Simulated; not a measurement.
# LuSe (rocksalt): the equilibrium volume

Aim: the volume at which the pressure of LuSe (rocksalt) vanishes.

Method: DFT PBEsol, scalar-relativistic, plane waves, PAW.

1 further run of the same task is left out (it didn't finish).

### Step 1. Starting point

It takes space group Fm-3m (No. 225, cubic). Conventional cell: a = 5.595 Å, b = 5.595 Å, c = 5.595 Å, α = 90.00°, β = 90.00°, γ = 90.00°. Lu (site symmetry m-3m) is surrounded by 6 Se at 2.80 Å. Se (site symmetry m-3m) has 6 Lu at 2.80 Å as nearest neighbours.

Coordinates:

```
CELL_PARAMETERS angstrom
0.00000 2.79726 2.79726
2.79726 0.00000 2.79726
2.79726 2.79726 0.00000
ATOMIC_POSITIONS crystal
Lu 0.50000 0.50000 0.50000
Se 0.00000 0.00000 0.00000
```

### Step 2. The first run

input.yaml

```yaml
crystal:
  lattice:
    - [0.0, 2.7972642879, 2.7972642879]
    - [2.7972642879, 0.0, 2.7972642879]
    - [2.7972642879, 2.7972642879, 0.0]
  atoms:
    - { symbol: Lu, position: [0.5, 0.5, 0.5] }
    - { symbol: Se, position: [0.0, 0.0, 0.0] }
basis:
  ecutwfc: 420
  ecutrho_ratio: 4
kpoints:
  mp_grid: { grid: [10, 10, 10] }
hamiltonian:
  xc: pbesol
scf:
  occupations: { method: gaussian, width: 0.05 }
output:
  forces: true
  stress: true
  eigenvalues: true
```

The run is started by

```
$ dft run input.yaml --threads 8 --pin off --max-ram 15360MiB --backend cpu --events-out ev --progress --plain --runs-dir out
```

Standard output:

```text
Warning: RAYON_NUM_THREADS=8 ignored (pool sized by the plan → 8); use --threads N
Engine: dft, aarch64-unknown-linux-gnu
Pseudopotentials: kind: paw
Pseudopotential: Lu, paw, valence charge 25, recommended cutoff 420 eV (normal), Lu.paw
Pseudopotential: Se, paw, valence charge 16, recommended cutoff 420 eV (normal), Se.paw
Functional definition: PBEsol
  exchange = pbesol_x
  correlation = pbesol_c
Crystal: 2 atoms, lattice volume = 43.775 Å³
Basis set: ecut = 420 eV, 869 PW (Γ), exchange–correlation on 54×54×54 points (8 copies of the dense FFT grid, shifted against one another)
Bands: 25, of which v1, the nominal top of the filled ones, is band 21 counted from 1 (20 counted from 0)
Symmetry: 48 space group operations
Space group: Fm-3m (ITA 225), of the structure as read, at distance tolerance 3.5e-5 Å
k-points: 47 of 1000
Non-local potential: Lu, projectors of the file, l = 0: 3, l = 1: 2, l = 2: 2, l = 3: 3
Non-local potential: Se, projectors of the file, l = 0: 2, l = 1: 2, l = 2: 3, l = 3: 1
PAW form: soft (Blöchl's): semilocal exchange-correlation on the pseudo side does not see the compensation charge
PAW frozen core: Lu, regenerated for the run's functional, and the local potential with it (the file was generated under x = pbe(κ = 0.804, μ = 0.2195149727645171), c = pbe(β = 0.06672455060314922))
PAW frozen core: Se, regenerated for the run's functional, and the local potential with it (the file was generated under x = pbe(κ = 0.804, μ = 0.2195149727645171), c = pbe(β = 0.06672455060314922))
PAW one-centre angular grid: Lu, 590 points (default); XC on 64 Gauss nodes
PAW one-centre angular grid: Se, 590 points (default); XC on 64 Gauss nodes
Initial density: superposition of atomic densities (neutral atoms: chi_scale 0, normalization atom), corrected by the library's trained network
Initial wavefunctions: pseudopotential atomic-orbital guess
Functional: x = pbesol(κ = 0.804, μ = 0.12345679012345678), c = pbesol(β = 0.046)
SCF iter   1: F=—  HF=-20038.924356 eV  |F-HF|=—  |Δ(HF+E_count)|=         —  Δρ=2.56e-3  dr2=4.11e-3  ethr=1.77e-3  ⟨swp⟩=5.2  Hψ=5601  notcnv=0
preconditioner: auto → none  [insulator: Δε(μ)=0.085 eV  Ē_g=13.344 eV  σ=0.050 eV  W_gap=0.68  n_scr=14 (ndim 8)  ℏωp=30.2 eV  f_vac=0.000  D(μ)=0.64/eV (n_scr^D=0)  ε∞_Penn≈6.1]
SCF iter   2: F=—  HF=-20038.920472 eV  |F-HF|=—  |Δ(HF+E_count)|=   3.88e-3  Δρ=1.03e-3  dr2=2.53e-4  ethr=1.00e-5  ⟨swp⟩=3.3  Hψ=3647  notcnv=0  defer=15
SCF iter   3: F=—  HF=-20038.920460 eV  |F-HF|=—  |Δ(HF+E_count)|=   1.29e-5  Δρ=5.01e-4  dr2=4.82e-5  ethr=6.18e-7  ⟨swp⟩=2.1  Hψ=2073  notcnv=0  defer=15
SCF iter   4: F=—  HF=-20038.920488 eV  |F-HF|=—  |Δ(HF+E_count)|=   2.84e-5  Δρ=2.48e-4  dr2=1.95e-5  ethr=1.18e-7  ⟨swp⟩=3.6  Hψ=3028  notcnv=0  defer=15
SCF iter   5: F=—  HF=-20038.920474 eV  |F-HF|=—  |Δ(HF+E_count)|=   1.37e-5  Δρ=6.58e-5  dr2=1.11e-6  ethr=4.75e-8  ⟨swp⟩=2.9  Hψ=2284  notcnv=0  defer=15
SCF iter   6: F=—  HF=-20038.920473 eV  |F-HF|=—  |Δ(HF+E_count)|=   7.73e-7  Δρ=2.06e-5  dr2=8.66e-8  ethr=2.44e-10  ⟨swp⟩=8.0  Hψ=8768  notcnv=0
SCF iter   7: F=-20038.920473 eV  HF=-20038.920473 eV  |F-HF|=2.96e-9  |Δ(HF+E_count)|=   5.48e-8  Δρ=3.71e-6  dr2=1.18e-9  ethr=2.11e-10  ⟨swp⟩=6.1  Hψ=5900  notcnv=0
SCF 1 converged in 7 iterations: F = -20038.920473 eV  dr2 = 1.18e-9
SCF converged after 7 iterations
Free energy (F): -20038.920473 eV
Harris-Foulkes:  -20038.920473 eV  (|F-HF|=2.96e-9)
Internal energy: -20038.919622 eV  (E = F + TS)
E sigma→0 (E₀):  -20038.920047 eV
Entropy (-TS):   -0.000852 eV (-0.426 meV/atom)
Fermi energy:    15.960502 eV
--- Per-component energies (eV) ---
  E_band       = -272.784240
  E_kinetic    = 542.200975
  E_local      = -8600.352852  (includes V_loc(G=0)·N_el)
  E_nonlocal   = -11.440073
  E_hartree    = 3793.960560
  E_xc         = -322.387911
  E_vxc        = -359.092540  (∫ρ·V_xc dr)
  E_paw        = -9122.873845  (= ΣΔE_a)
  E_vpaw       = 567.979185  (= ΣTr[D̂ρ^β])
  E_aug_tail   = -0.000551  (compensation charges beyond the density's cutoff)
  E_ewald      = -6320.226541
  E_core_change = 2.200618  (= ΣΔE_core)
  E_smearing   = -0.000852  (= −TS)
  E_closure    = -0.000000  (closes the sum)
  Σ components = -20038.920473   (vs F -20038.920473, Δ=0.00e0)
--- Forces (eV/Å), atoms counted from 1 ---
  atom   1  Lu     0.00000000    -0.00000000     0.00000000
  atom   2  Se    -0.00000000     0.00000000    -0.00000000
  max |Σ_I F_I| component: 1.21e-28 eV/Å
--- Stress (GPa, compression-positive) ---
       -2.080551       0.000000       0.000000
        0.000000      -2.080551       0.000000
       -0.000000      -0.000000      -2.080551
  P = ⅓ Tr σ = -2.0806 GPa (-20.806 kbar)
--- Band table (eV; the first three rows and the last of 47) ---
  k-point 0: bands = ["-41.4097", "-33.4663", "-33.4663", "-33.4531", "-33.4531", "-33.4531", "-12.0907", "-12.0907", "-12.0907", "0.0687", "9.6626", "9.6626", "9.6626", "9.7941", "9.8340", "9.8340", "9.8340", "12.9582", "12.9582", "12.9582", "15.6843", "15.6843", "15.6843", "16.0623", "16.5881"]
  k-point 1: bands = ["-41.4093", "-33.4663", "-33.4663", "-33.4531", "-33.4531", "-33.4531", "-12.1091", "-12.0920", "-12.0920", "0.1719", "9.6429", "9.6695", "9.6695", "9.7962", "9.8301", "9.8301", "9.8342", "12.1519", "12.6063", "12.6063", "15.7589", "15.8987", "15.8987", "16.9116", "17.0935"]
  k-point 2: bands = ["-41.4081", "-33.4663", "-33.4663", "-33.4531", "-33.4530", "-33.4530", "-12.1566", "-12.0953", "-12.0953", "0.4557", "9.5510", "9.6912", "9.6912", "9.8020", "9.8201", "9.8201", "9.8346", "10.8639", "11.9390", "11.9390", "15.8765", "16.4202", "16.4202", "18.3092", "18.3092"]
  k-point 46: bands = ["-41.4036", "-33.4662", "-33.4658", "-33.4530", "-33.4528", "-33.4526", "-12.2056", "-12.1790", "-12.1550", "1.1431", "9.6288", "9.7143", "9.7433", "9.8025", "9.8053", "9.8153", "9.8331", "10.1677", "10.5140", "10.6366", "15.9972", "17.5290", "17.7703", "19.3723", "19.6576"]
```

Run time: 0.88 s. Hardware: 8 threads of Arm Neoverse V1, shared host; peak memory 0.4 GiB.

Read off: volume 21.888 Å³/atom, pressure -2.08 GPa, metallic.

### Step 3. Stepping to 21.584 Å³/atom

Edit input.yaml of step 2 so:

```diff
@@ -2,5 +2,5 @@
   lattice:
-    - [0.0, 2.7972642879, 2.7972642879]
-    - [2.7972642879, 0.0, 2.7972642879]
-    - [2.7972642879, 2.7972642879, 0.0]
+    - [0.0, 2.7842710241, 2.7842710241]
+    - [2.7842710241, 0.0, 2.7842710241]
+    - [2.7842710241, 2.7842710241, 0.0]
   atoms:
```

The run is started by

```
$ dft run input.yaml --threads 8 --pin off --max-ram 15360MiB --backend cpu --events-out ev --progress --plain --runs-dir out
```

Standard output:

```text
Warning: RAYON_NUM_THREADS=8 ignored (pool sized by the plan → 8); use --threads N
[... 7 set-up lines as earlier in the session ...]
Crystal: 2 atoms, lattice volume = 43.168 Å³
Basis set: ecut = 420 eV, 869 PW (Γ), exchange–correlation on 54×54×54 points (8 copies of the dense FFT grid, shifted against one another)
Bands: 25, of which v1, the nominal top of the filled ones, is band 21 counted from 1 (20 counted from 0)
[... 2 set-up lines as earlier in the session ...]
k-points: 47 of 1000
[... 10 set-up lines as earlier in the session ...]
SCF iter   1: F=—  HF=-20038.930093 eV  |F-HF|=—  |Δ(HF+E_count)|=         —  Δρ=2.56e-3  dr2=3.93e-3  ethr=1.77e-3  ⟨swp⟩=5.2  Hψ=5647  notcnv=0
preconditioner: auto → none  [insulator: Δε(μ)=0.083 eV  Ē_g=13.374 eV  σ=0.050 eV  W_gap=0.63  n_scr=14 (ndim 8)  ℏωp=30.4 eV  f_vac=0.000  D(μ)=0.59/eV (n_scr^D=0)  ε∞_Penn≈6.2]
SCF iter   2: F=—  HF=-20038.926083 eV  |F-HF|=—  |Δ(HF+E_count)|=   4.01e-3  Δρ=1.03e-3  dr2=2.41e-4  ethr=9.59e-6  ⟨swp⟩=3.4  Hψ=3565  notcnv=0  defer=15
SCF iter   3: F=—  HF=-20038.926073 eV  |F-HF|=—  |Δ(HF+E_count)|=   1.00e-5  Δρ=5.09e-4  dr2=4.83e-5  ethr=5.88e-7  ⟨swp⟩=2.1  Hψ=2130  notcnv=0  defer=15
SCF iter   4: F=—  HF=-20038.926098 eV  |F-HF|=—  |Δ(HF+E_count)|=   2.51e-5  Δρ=2.07e-4  dr2=1.34e-5  ethr=1.18e-7  ⟨swp⟩=2.8  Hψ=2547  notcnv=0  defer=15
SCF iter   5: F=—  HF=-20038.926089 eV  |F-HF|=—  |Δ(HF+E_count)|=   8.61e-6  Δρ=3.66e-5  dr2=1.82e-7  ethr=3.27e-8  ⟨swp⟩=3.0  Hψ=2372  notcnv=0  defer=15
SCF iter   6: F=-20038.926089 eV  HF=-20038.926089 eV  |F-HF|=2.58e-8  |Δ(HF+E_count)|=   2.88e-8  Δρ=9.63e-6  dr2=1.41e-8  ethr=2.44e-10  ⟨swp⟩=9.9  Hψ=7537  notcnv=0
SCF 1 converged in 6 iterations: F = -20038.926089 eV  dr2 = 1.41e-8
SCF converged after 6 iterations
Free energy (F): -20038.926089 eV
Harris-Foulkes:  -20038.926089 eV  (|F-HF|=2.58e-8)
Internal energy: -20038.925303 eV  (E = F + TS)
E sigma→0 (E₀):  -20038.925696 eV
Entropy (-TS):   -0.000786 eV (-0.393 meV/atom)
Fermi energy:    16.194242 eV
--- Per-component energies (eV) ---
  E_band       = -262.519303
  E_kinetic    = 542.943014
  E_local      = -8552.119154  (includes V_loc(G=0)·N_el)
  E_nonlocal   = -11.517116
  E_hartree    = 3774.876291
  E_xc         = -322.699936
  E_vxc        = -359.504603  (∫ρ·V_xc dr)
  E_paw        = -9122.887523  (= ΣΔE_a)
  E_vpaw       = 567.922478  (= ΣTr[D̂ρ^β])
  E_aug_tail   = -0.000567  (compensation charges beyond the density's cutoff)
  E_ewald      = -6349.720929
  E_core_change = 2.200618  (= ΣΔE_core)
  E_smearing   = -0.000786  (= −TS)
  E_closure    = 0.000000  (closes the sum)
  Σ components = -20038.926089   (vs F -20038.926089, Δ=0.00e0)
--- Forces (eV/Å), atoms counted from 1 ---
  atom   1  Lu     0.00000000    -0.00000000    -0.00000000
  atom   2  Se    -0.00000000     0.00000000    -0.00000000
  max |Σ_I F_I| component: 1.58e-28 eV/Å
--- Stress (GPa, compression-positive) ---
       -0.872247       0.000000       0.000000
        0.000000      -0.872247      -0.000000
       -0.000000      -0.000000      -0.872247
  P = ⅓ Tr σ = -0.8722 GPa (-8.722 kbar)
--- Band table (eV; the first three rows and the last of 47) ---
  k-point 0: bands = ["-41.1314", "-33.2328", "-33.2328", "-33.2191", "-33.2191", "-33.2191", "-11.8163", "-11.8163", "-11.8163", "0.2484", "9.9290", "9.9290", "9.9290", "10.0678", "10.1098", "10.1098", "10.1098", "13.2173", "13.2173", "13.2173", "15.9070", "15.9070", "15.9070", "16.4073", "16.8291"]
  k-point 1: bands = ["-41.1309", "-33.2328", "-33.2328", "-33.2191", "-33.2191", "-33.2191", "-11.8359", "-11.8176", "-11.8176", "0.3551", "9.9073", "9.9360", "9.9360", "10.0701", "10.1057", "10.1057", "10.1100", "12.4030", "12.8537", "12.8537", "15.9982", "16.1256", "16.1256", "17.2496", "17.3483"]
  k-point 2: bands = ["-41.1296", "-33.2328", "-33.2328", "-33.2191", "-33.2190", "-33.2190", "-11.8866", "-11.8211", "-11.8211", "0.6484", "9.8042", "9.9581", "9.9581", "10.0760", "10.0953", "10.0953", "10.1105", "11.1069", "12.1695", "12.1695", "16.1234", "16.6556", "16.6556", "18.5905", "18.5905"]
  k-point 46: bands = ["-41.1248", "-33.2327", "-33.2322", "-33.2191", "-33.2188", "-33.2186", "-11.9384", "-11.9100", "-11.8847", "1.3532", "9.8802", "9.9801", "10.0077", "10.0769", "10.0799", "10.0903", "10.1088", "10.3904", "10.7453", "10.8589", "16.2359", "17.8192", "18.0348", "19.6867", "19.9560"]
```

Run time: 0.8 s. Hardware: 8 threads of Arm Neoverse V1, shared host; peak memory 0.4 GiB.

This gives: volume 21.584 Å³/atom, pressure -0.87 GPa, no gap.

### Step 4. Volume 21.379 Å³/atom

Edit input.yaml of step 3 so:

```diff
@@ -2,5 +2,5 @@
   lattice:
-    - [0.0, 2.7842710241, 2.7842710241]
-    - [2.7842710241, 0.0, 2.7842710241]
-    - [2.7842710241, 2.7842710241, 0.0]
+    - [0.0, 2.7754092222, 2.7754092222]
+    - [2.7754092222, 0.0, 2.7754092222]
+    - [2.7754092222, 2.7754092222, 0.0]
   atoms:
```

The run is started by

```
$ dft run input.yaml --threads 8 --pin off --max-ram 15360MiB --backend cpu --events-out ev --progress --plain --runs-dir out
```

Standard output:

```text
Warning: RAYON_NUM_THREADS=8 ignored (pool sized by the plan → 8); use --threads N
[... 7 set-up lines as earlier in the session ...]
Crystal: 2 atoms, lattice volume = 42.757 Å³
Basis set: ecut = 420 eV, 869 PW (Γ), exchange–correlation on 54×54×54 points (8 copies of the dense FFT grid, shifted against one another)
Bands: 25, of which v1, the nominal top of the filled ones, is band 21 counted from 1 (20 counted from 0)
[... 2 set-up lines as earlier in the session ...]
k-points: 47 of 1000
[... 10 set-up lines as earlier in the session ...]
SCF iter   1: F=—  HF=-20038.931306 eV  |F-HF|=—  |Δ(HF+E_count)|=         —  Δρ=2.57e-3  dr2=3.84e-3  ethr=1.77e-3  ⟨swp⟩=5.2  Hψ=5620  notcnv=0
preconditioner: auto → none  [insulator: Δε(μ)=0.069 eV  Ē_g=13.395 eV  σ=0.050 eV  W_gap=0.56  n_scr=14 (ndim 8)  ℏωp=30.6 eV  f_vac=0.000  D(μ)=0.57/eV (n_scr^D=0)  ε∞_Penn≈6.2]
SCF iter   2: F=—  HF=-20038.927225 eV  |F-HF|=—  |Δ(HF+E_count)|=   4.08e-3  Δρ=1.04e-3  dr2=2.39e-4  ethr=9.36e-6  ⟨swp⟩=3.1  Hψ=3599  notcnv=0  defer=15
SCF iter   3: F=—  HF=-20038.927223 eV  |F-HF|=—  |Δ(HF+E_count)|=   2.25e-6  Δρ=5.13e-4  dr2=4.84e-5  ethr=5.82e-7  ⟨swp⟩=2.0  Hψ=2079  notcnv=0  defer=15
SCF iter   4: F=—  HF=-20038.927253 eV  |F-HF|=—  |Δ(HF+E_count)|=   3.02e-5  Δρ=2.67e-4  dr2=2.22e-5  ethr=1.18e-7  ⟨swp⟩=3.6  Hψ=2951  notcnv=0  defer=15
SCF iter   5: F=—  HF=-20038.927239 eV  |F-HF|=—  |Δ(HF+E_count)|=   1.43e-5  Δρ=8.55e-5  dr2=2.01e-6  ethr=5.42e-8  ⟨swp⟩=2.7  Hψ=2225  notcnv=0  defer=15
SCF iter   6: F=—  HF=-20038.927238 eV  |F-HF|=—  |Δ(HF+E_count)|=   1.02e-6  Δρ=2.39e-5  dr2=1.13e-7  ethr=4.90e-9  ⟨swp⟩=2.8  Hψ=2602  notcnv=0  defer=15
SCF iter   7: F=-20038.927238 eV  HF=-20038.927238 eV  |F-HF|=5.79e-9  |Δ(HF+E_count)|=   6.71e-8  Δρ=3.60e-6  dr2=1.97e-9  ethr=2.44e-10  ⟨swp⟩=8.9  Hψ=7210  notcnv=0
SCF 1 converged in 7 iterations: F = -20038.927238 eV  dr2 = 1.97e-9
SCF converged after 7 iterations
Free energy (F): -20038.927238 eV
Harris-Foulkes:  -20038.927238 eV  (|F-HF|=5.79e-9)
Internal energy: -20038.926488 eV  (E = F + TS)
E sigma→0 (E₀):  -20038.926863 eV
Entropy (-TS):   -0.000750 eV (-0.375 meV/atom)
Fermi energy:    16.355617 eV
--- Per-component energies (eV) ---
  E_band       = -255.440905
  E_kinetic    = 543.461018
  E_local      = -8519.012683  (includes V_loc(G=0)·N_el)
  E_nonlocal   = -11.575498
  E_hartree    = 3761.802837
  E_xc         = -322.916831
  E_vxc        = -359.790880  (∫ρ·V_xc dr)
  E_paw        = -9122.889975  (= ΣΔE_a)
  E_vpaw       = 567.869136  (= ΣTr[D̂ρ^β])
  E_aug_tail   = -0.000568  (compensation charges beyond the density's cutoff)
  E_ewald      = -6369.995406
  E_core_change = 2.200618  (= ΣΔE_core)
  E_smearing   = -0.000750  (= −TS)
  E_closure    = -0.000000  (closes the sum)
  Σ components = -20038.927238   (vs F -20038.927238, Δ=0.00e0)
--- Forces (eV/Å), atoms counted from 1 ---
  atom   1  Lu     0.00000000    -0.00000000     0.00000000
  atom   2  Se    -0.00000000     0.00000000     0.00000000
  max |Σ_I F_I| component: 1.11e-28 eV/Å
--- Stress (GPa, compression-positive) ---
       -0.001450       0.000000       0.000000
        0.000000      -0.001450      -0.000000
        0.000000       0.000000      -0.001450
  P = ⅓ Tr σ = -0.0015 GPa (-0.015 kbar)
--- Band table (eV; the first three rows and the last of 47) ---
  k-point 0: bands = ["-40.9395", "-33.0717", "-33.0717", "-33.0577", "-33.0577", "-33.0577", "-11.6272", "-11.6272", "-11.6272", "0.3728", "10.1122", "10.1122", "10.1122", "10.2562", "10.2997", "10.2997", "10.2997", "13.3970", "13.3970", "13.3970", "16.0608", "16.0608", "16.0608", "16.6464", "16.9956"]
  k-point 1: bands = ["-40.9390", "-33.0717", "-33.0717", "-33.0577", "-33.0577", "-33.0577", "-11.6477", "-11.6285", "-11.6285", "0.4818", "10.0891", "10.1192", "10.1192", "10.2585", "10.2954", "10.2954", "10.2999", "12.5770", "13.0251", "13.0251", "16.1627", "16.2823", "16.2823", "17.4847", "17.5244"]
  k-point 2: bands = ["-40.9376", "-33.0717", "-33.0717", "-33.0577", "-33.0576", "-33.0576", "-11.7006", "-11.6321", "-11.6321", "0.7819", "9.9778", "10.1415", "10.1415", "10.2646", "10.2846", "10.2846", "10.3003", "11.2758", "12.3292", "12.3292", "16.2938", "16.8182", "16.8182", "18.7851", "18.7851"]
  k-point 46: bands = ["-40.9325", "-33.0716", "-33.0711", "-33.0576", "-33.0574", "-33.0571", "-11.7543", "-11.7248", "-11.6985", "1.4985", "10.0518", "10.1626", "10.1882", "10.2658", "10.2689", "10.2796", "10.2986", "10.5462", "10.9068", "11.0134", "16.4010", "18.0198", "18.2176", "19.9041", "20.1621"]
```

Wall time 0.83 s (8 threads of Arm Neoverse V1, shared host); peak memory 0.41 GiB.

Read off: volume 21.379 Å³/atom, pressure 0.00 GPa, metallic.

### Step 5. The volume search in one table

```csv
step,level,mesh,relaxed,volume (Å³/atom),pressure (GPa)
2,PBEsol,10×10×10,nothing,21.888,-2.08
3,PBEsol,10×10×10,nothing,21.584,-0.87
4,PBEsol,10×10×10,nothing,21.379,0.00
```

The cell before and after:

| cell as typed | before | after | change |
| --- | --- | --- | --- |
| a (Å) | 3.956 | 3.925 | -0.8 % |
| b (Å) | 3.956 | 3.925 | -0.8 % |
| c (Å) | 3.956 | 3.925 | -0.8 % |
| volume (Å³/atom) | 21.888 | 21.379 | -2.3 % |
| shortest distance (Å) | 2.797 | 2.775 | -0.8 % |
| space group | Fm-3m | Fm-3m | same |

### Step 6. Results

```
         quantity                                                                      value
           volume                                                             21.379 Å³/atom
         pressure                                                                   0.00 GPa
conventional cell  a = 5.551 Å, b = 5.551 Å, c = 5.551 Å, α = 90.00°, β = 90.00°, γ = 90.00°
  gap on the mesh                                                               none (metal)
```

In words: From the first run shown, the volume went from 21.89 to 21.38 Å³/atom (-2.3 %) in 3 runs, where the pressure is zero within 0.01 GPa. Spin polarisation wasn't allowed in this run. Spin–orbit coupling is left out, though the cell holds Lu; it splits the 4f levels.
